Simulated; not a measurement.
# C5H5ClO2Ru: relaxing the atoms, part 2 of 2

Aim: for C5H5ClO2Ru, 2 runs in a chain (relaxing the atoms).

DFT PBE, Gaussian basis def2-tzvp, and further levels as typed in the inputs.

## Step 3: Relaxing the atoms: PBE0, Gaussian basis def2-tzvp

It takes the final geometry of step 2.

File input.yaml:

```yaml
relax:
  f_tol: 0.001
  max_steps: 200
crystal:
  periodic: [false, false, false]
  atoms:
    - { symbol: Ru, position_ang: [0.0960702, -0.04830043, 0.12843932] }
    - { symbol: C, position_ang: [2.15291644, 0.42443318, 0.03720855] }
    - { symbol: C, position_ang: [0.53447303, 2.27183447, -0.12041225] }
    - { symbol: C, position_ang: [1.52111452, 1.60066099, 0.59090156] }
    - { symbol: H, position_ang: [1.667029, 1.82392061, 1.65145367] }
    - { symbol: H, position_ang: [2.38694635, 0.40328225, -1.03178719] }
    - { symbol: H, position_ang: [2.84828529, -0.13066793, 0.66791437] }
    - { symbol: H, position_ang: [-0.07864623, 3.02145509, 0.3811861] }
    - { symbol: H, position_ang: [0.4999697, 2.24733938, -1.21002555] }
    - { symbol: C, position_ang: [0.17144017, -1.91952997, 0.0016045] }
    - { symbol: O, position_ang: [0.31570282, -3.06255686, -0.06817778] }
    - { symbol: C, position_ang: [0.01397368, -0.19282487, 1.97053097] }
    - { symbol: O, position_ang: [-0.10952366, -0.29941035, 3.12143634] }
    - { symbol: Cl, position_ang: [-0.5020413, 0.03671444, -2.1486326] }
basis:
  gaussian: { orbitals: def2-tzvp }
hamiltonian:
  xc: pbe0
```

On the command line:

```sh
$ dft run input.yaml --threads 4 --pin off --max-ram 6144MiB --backend cpu --events-out ev --progress --plain --runs-dir out
```

Output:

```text
Warning: RAYON_NUM_THREADS=4 ignored (pool sized by the plan → 4); use --threads N
The last accepted step is kept in <dir> (removed where the run ends without a failure and the disk answers)
Engine: dft, aarch64-unknown-linux-gnu
Functional definition: PBE0
  parameter a = 0.25
  parameter kappa = 0.804
  parameter beta = 0.06672455060314922
  exchange = (1 - a)*pbe_x(kappa = kappa, mu = beta*pi^2/3) + a*exact_x
  correlation = pbe_c(beta = beta)
2068 factors; their error is unknown
mean field evaluation 1: about -24447.5827 eV, gradient 6.9e1 eV
mean field evaluation 2: about -24434.1887 eV, gradient 1.1e2 eV
mean field evaluation 4: about -24456.2718 eV, gradient 2.3e1 eV
mean field evaluation 8: about -24457.2199 eV, gradient 1.8e-1 eV
mean field evaluation 16: about -24457.2733 eV, gradient 2.9e-3 eV
mean field -24457.27325221 eV, -898.7882142837 hartree, gradient 4.9e-5 eV, S^2 0.000000; 0 other end points of the search recorded, 0 dependent functions left out
the calculation of the forces begins
reference -24457.27329324 eV, -898.7882157914 hartree; 42, 42 occupied and 282, 282 virtual orbitals, 2068 factors
relax step   1: F+E_penalty+E_count = -24457.27325221 eV  Δ(F+E_penalty+E_count) = +0.000e0 eV  max|allowed force component| = 1.948e0 eV/Å  Δτ_max = 0.0000 Å  (38 SCF iters, accepted)
these checks for a lower state are left out or cut short: starts, cluster_reference, orbital_swaps, neighbouring_geometries, increment
2068 factors; their error is unknown
mean field -24457.32578972 eV, -898.7901450012 hartree, gradient 1.2e-5 eV, S^2 0.000000; 0 other end points of the search recorded, 0 dependent functions left out
the calculation of the forces begins
reference -24457.32583078 eV, -898.7901465102 hartree; 42, 42 occupied and 282, 282 virtual orbitals, 2068 factors
relax step   2: F+E_penalty+E_count = -24457.32578972 eV  Δ(F+E_penalty+E_count) = -5.254e-2 eV  max|allowed force component| = 2.253e-1 eV/Å  Δτ_max = 0.0507 Å  (40 SCF iters, accepted)
these checks for a lower state are left out or cut short: starts, cluster_reference, orbital_swaps, neighbouring_geometries, increment
2068 factors; their error is unknown
mean field evaluation 32: about -24457.2694 eV, gradient 1.8e0 eV
mean field -24457.32895790 eV, -898.7902614298 hartree, gradient 1.0e-5 eV, S^2 0.000000; 0 other end points of the search recorded, 0 dependent functions left out
the calculation of the forces begins
reference -24457.32899895 eV, -898.7902629385 hartree; 42, 42 occupied and 282, 282 virtual orbitals, 2068 factors
relax step   3: F+E_penalty+E_count = -24457.32895790 eV  Δ(F+E_penalty+E_count) = -3.168e-3 eV  max|allowed force component| = 1.143e-1 eV/Å  Δτ_max = 0.0253 Å  (40 SCF iters, accepted)
these checks for a lower state are left out or cut short: starts, cluster_reference, orbital_swaps, neighbouring_geometries, increment
2068 factors; their error is unknown
mean field -24457.32974902 eV, -898.7902905030 hartree, gradient 9.7e-6 eV, S^2 0.000000; 0 other end points of the search recorded, 0 dependent functions left out
the calculation of the forces begins
reference -24457.32979007 eV, -898.7902920116 hartree; 42, 42 occupied and 282, 282 virtual orbitals, 2068 factors
relax step   4: F+E_penalty+E_count = -24457.32974902 eV  Δ(F+E_penalty+E_count) = -7.911e-4 eV  max|allowed force component| = 5.324e-2 eV/Å  Δτ_max = 0.0088 Å  (41 SCF iters, accepted)
these checks for a lower state are left out or cut short: starts, cluster_reference, orbital_swaps, neighbouring_geometries, increment
2068 factors; their error is unknown
mean field -24457.33004278 eV, -898.7903012985 hartree, gradient 9.7e-6 eV, S^2 0.000000; 0 other end points of the search recorded, 0 dependent functions left out
the calculation of the forces begins
reference -24457.33008382 eV, -898.7903028067 hartree; 42, 42 occupied and 282, 282 virtual orbitals, 2068 factors
relax step   5: F+E_penalty+E_count = -24457.33004278 eV  Δ(F+E_penalty+E_count) = -2.938e-4 eV  max|allowed force component| = 3.290e-2 eV/Å  Δτ_max = 0.0094 Å  (41 SCF iters, accepted)
these checks for a lower state are left out or cut short: starts, cluster_reference, orbital_swaps, neighbouring_geometries, increment
2068 factors; their error is unknown
mean field -24457.33026760 eV, -898.7903095606 hartree, gradient 9.6e-6 eV, S^2 0.000000; 0 other end points of the search recorded, 0 dependent functions left out
the calculation of the forces begins
reference -24457.33030863 eV, -898.7903110682 hartree; 42, 42 occupied and 282, 282 virtual orbitals, 2068 factors
relax step   6: F+E_penalty+E_count = -24457.33026760 eV  Δ(F+E_penalty+E_count) = -2.248e-4 eV  max|allowed force component| = 2.800e-2 eV/Å  Δτ_max = 0.0160 Å  (40 SCF iters, accepted)
these checks for a lower state are left out or cut short: starts, cluster_reference, orbital_swaps, neighbouring_geometries, increment
2068 factors; their error is unknown
mean field evaluation 64: about -24457.3303 eV, gradient 5.9e-3 eV
mean field -24457.33033827 eV, -898.7903121575 hartree, gradient 9.7e-6 eV, S^2 0.000000; 0 other end points of the search recorded, 0 dependent functions left out
the calculation of the forces begins
reference -24457.33037928 eV, -898.7903136645 hartree; 42, 42 occupied and 282, 282 virtual orbitals, 2068 factors
relax step   7: F+E_penalty+E_count = -24457.33033827 eV  Δ(F+E_penalty+E_count) = -7.067e-5 eV  max|allowed force component| = 1.455e-2 eV/Å  Δτ_max = 0.0111 Å  (40 SCF iters, accepted)
these checks for a lower state are left out or cut short: starts, cluster_reference, orbital_swaps, neighbouring_geometries, increment
2068 factors; their error is unknown
mean field -24457.33036011 eV, -898.7903129601 hartree, gradient 9.8e-6 eV, S^2 0.000000; 0 other end points of the search recorded, 0 dependent functions left out
the calculation of the forces begins
reference -24457.33040112 eV, -898.7903144670 hartree; 42, 42 occupied and 282, 282 virtual orbitals, 2068 factors
relax step   8: F+E_penalty+E_count = -24457.33036011 eV  Δ(F+E_penalty+E_count) = -2.184e-5 eV  max|allowed force component| = 9.144e-3 eV/Å  Δτ_max = 0.0065 Å  (41 SCF iters, accepted)
these checks for a lower state are left out or cut short: starts, cluster_reference, orbital_swaps, neighbouring_geometries, increment
2068 factors; their error is unknown
mean field -24457.33037180 eV, -898.7903133895 hartree, gradient 9.8e-6 eV, S^2 0.000000; 0 other end points of the search recorded, 0 dependent functions left out
the calculation of the forces begins
reference -24457.33041280 eV, -898.7903148966 hartree; 42, 42 occupied and 282, 282 virtual orbitals, 2068 factors
relax step   9: F+E_penalty+E_count = -24457.33037180 eV  Δ(F+E_penalty+E_count) = -1.169e-5 eV  max|allowed force component| = 3.629e-3 eV/Å  Δτ_max = 0.0032 Å  (41 SCF iters, accepted)
these checks for a lower state are left out or cut short: starts, cluster_reference, orbital_swaps, neighbouring_geometries, increment
2068 factors; their error is unknown
mean field -24457.33037407 eV, -898.7903134731 hartree, gradient 9.8e-6 eV, S^2 0.000000; 0 other end points of the search recorded, 0 dependent functions left out
the calculation of the forces begins
reference -24457.33041508 eV, -898.7903149802 hartree; 42, 42 occupied and 282, 282 virtual orbitals, 2068 factors
relax step  10: F+E_penalty+E_count = -24457.33037407 eV  Δ(F+E_penalty+E_count) = -2.274e-6 eV  max|allowed force component| = 2.237e-3 eV/Å  Δτ_max = 0.0007 Å  (41 SCF iters, accepted)
these checks for a lower state are left out or cut short: starts, cluster_reference, orbital_swaps, neighbouring_geometries, increment
2068 factors; their error is unknown
mean field -24457.33037488 eV, -898.7903135030 hartree, gradient 9.8e-6 eV, S^2 0.000000; 0 other end points of the search recorded, 0 dependent functions left out
the calculation of the forces begins
reference -24457.33041589 eV, -898.7903150101 hartree; 42, 42 occupied and 282, 282 virtual orbitals, 2068 factors
relax step  11: F+E_penalty+E_count = -24457.33037488 eV  Δ(F+E_penalty+E_count) = -8.125e-7 eV  max|allowed force component| = 1.146e-3 eV/Å  Δτ_max = 0.0005 Å  (41 SCF iters, accepted)
these checks for a lower state are left out or cut short: starts, cluster_reference, orbital_swaps, neighbouring_geometries, increment
2068 factors; their error is unknown
mean field evaluation 96: about -24457.2772 eV, gradient 2.7e-4 eV
mean field -24457.33037500 eV, -898.7903135074 hartree, gradient 9.8e-6 eV, S^2 0.000000; 0 other end points of the search recorded, 0 dependent functions left out
the calculation of the forces begins
reference -24457.33041601 eV, -898.7903150144 hartree; 42, 42 occupied and 282, 282 virtual orbitals, 2068 factors
relax step  12: F+E_penalty+E_count = -24457.33037500 eV  Δ(F+E_penalty+E_count) = -1.192e-7 eV  max|allowed force component| = 4.838e-4 eV/Å  Δτ_max = 0.0003 Å  (41 SCF iters, accepted)
2068 factors; their error is unknown
mean field evaluation 128: about -24457.3304 eV, gradient 4.9e-4 eV
mean field -24457.33037500 eV, -898.7903135074 hartree, gradient 9.8e-6 eV, S^2 0.000000; 1 other end points of the search recorded, 0 dependent functions left out
the calculation of the forces begins
reference -24457.33041601 eV, -898.7903150144 hartree; 42, 42 occupied and 282, 282 virtual orbitals, 2068 factors
Total energy: -24457.33041601 eV, -898.7903150144 hartree
Atom 0 at     0.086754    -0.031924     0.137608 Å, force     0.000465     0.000236     0.000010 eV/Å
Atom 1 at     2.127260     0.415185     0.046190 Å, force    -0.000244     0.000033     0.000006 eV/Å
Atom 2 at     0.523953     2.249767    -0.115726 Å, force     0.000126    -0.000254     0.000242 eV/Å
Atom 3 at     1.511743     1.593699     0.587888 Å, force    -0.000043    -0.000012     0.000079 eV/Å
Atom 4 at     1.657443     1.821721     1.639954 Å, force    -0.000019    -0.000006     0.000038 eV/Å
Atom 5 at     2.359917     0.388974    -1.015177 Å, force     0.000001    -0.000052    -0.000124 eV/Å
Atom 6 at     2.822174    -0.128596     0.675263 Å, force     0.000098    -0.000101     0.000022 eV/Å
Atom 7 at    -0.078484     3.000037     0.382660 Å, force    -0.000101     0.000126    -0.000113 eV/Å
Atom 8 at     0.489583     2.225569    -1.197946 Å, force    -0.000175    -0.000118    -0.000051 eV/Å
Atom 9 at     0.163387    -1.906490    -0.008503 Å, force    -0.000129     0.000025    -0.000098 eV/Å
Atom 10 at     0.306303    -3.029757    -0.098402 Å, force     0.000029     0.000180     0.000084 eV/Å
Atom 11 at     0.030324    -0.175434     1.977315 Å, force     0.000056     0.000042    -0.000484 eV/Å
Atom 12 at    -0.052072    -0.278774     3.113804 Å, force    -0.000072    -0.000071     0.000469 eV/Å
Atom 13 at    -0.430575     0.032372    -2.153288 Å, force     0.000009    -0.000027    -0.000080 eV/Å
Dipole moment:     0.381609     0.372600     0.581635 e Å
```

Wall time 5 min (4 threads of Arm Neoverse N1, shared host); peak memory 1.5 GiB.

Relaxation path:

```csv
step,E - E(step 1) (eV),largest force component (eV/Å)
1,0.0000,1.9480
2,-0.0525,0.2253
3,-0.0557,0.1143
4,-0.0565,0.0532
5,-0.0568,0.0329
6,-0.0570,0.0280
7,-0.0571,0.0146
8,-0.0571,0.0091
9,-0.0571,0.0036
10,-0.0571,0.0022
11,-0.0571,0.0011
12,-0.0571,0.0005
```

Step 1 is the start.

Before: Bond lengths (14 of 15 bonds, heavy atoms first): Ru1–C2 2.112 Å, Ru1–C3 2.374 Å, Ru1–C4 2.228 Å, C2–C4 1.445 Å, C3–C4 1.389 Å, Ru1–C10 1.877 Å, C10–O11 1.154 Å, Ru1–C12 1.850 Å, C12–O13 1.162 Å, Ru1–Cl14 2.356 Å, C4–H5 1.094 Å, C2–H6 1.095 Å, C2–H7 1.091 Å, C3–H8 1.091 Å. Angles (14 of 35 angles, heavy atoms first): Ru1–C2–C4 74.9°, C2–Ru1–C3 66.2°, C2–Ru1–C4 38.8°, C2–Ru1–C10 100.4°, C2–Ru1–C12 96.0°, C2–Ru1–Cl14 101.4°, C3–Ru1–C4 35.0°, C3–Ru1–C10 163.7°, C3–Ru1–C12 100.9°, C3–Ru1–Cl14 84.9°, C4–Ru1–C10 136.6°, C4–Ru1–C12 83.1°, C4–Ru1–Cl14 109.7°, C10–Ru1–C12 89.5°.

After: Bond lengths (14 of 15 bonds, heavy atoms first): Ru1–C2 2.091 Å, Ru1–C3 2.337 Å, Ru1–C4 2.208 Å, C2–C4 1.436 Å, C3–C4 1.379 Å, Ru1–C10 1.882 Å, C10–O11 1.136 Å, Ru1–C12 1.846 Å, C12–O13 1.144 Å, Ru1–Cl14 2.349 Å, C4–H5 1.086 Å, C2–H6 1.087 Å, C2–H7 1.084 Å, C3–H8 1.084 Å. Angles (14 of 35 angles, heavy atoms first): Ru1–C2–C4 75.0°, C2–Ru1–C3 66.7°, C2–Ru1–C4 38.9°, C2–Ru1–C10 99.8°, C2–Ru1–C12 95.2°, C2–Ru1–Cl14 99.6°, C3–Ru1–C4 35.2°, C3–Ru1–C10 163.0°, C3–Ru1–C12 100.9°, C3–Ru1–Cl14 84.8°, C4–Ru1–C10 136.3°, C4–Ru1–C12 82.7°, C4–Ru1–Cl14 108.7°, C10–Ru1–C12 90.1°.

## Step 4: Summary of results

The summary covers parts 1 to 2.

| step | level | energy (eV) | charge | 2S+1 typed | ⟨S²⟩ | dipole (D) | time |
| --- | --- | --- | --- | --- | --- | --- | --- |
| 2 | PBE, Gaussian basis def2-tzvp | -24457.946 | 0 | 1 | 0.00 | 3.56 | 2.4 min |
| 3 | PBE0, Gaussian basis def2-tzvp | -24457.330 | 0 | 1 | 0.00 | 3.79 | 5 min |

Totals of different systems or levels have different zeros; only balanced differences at one level mean anything.

What this shows: The rows set the runs side by side; convergence of the settings was not tested in this session.
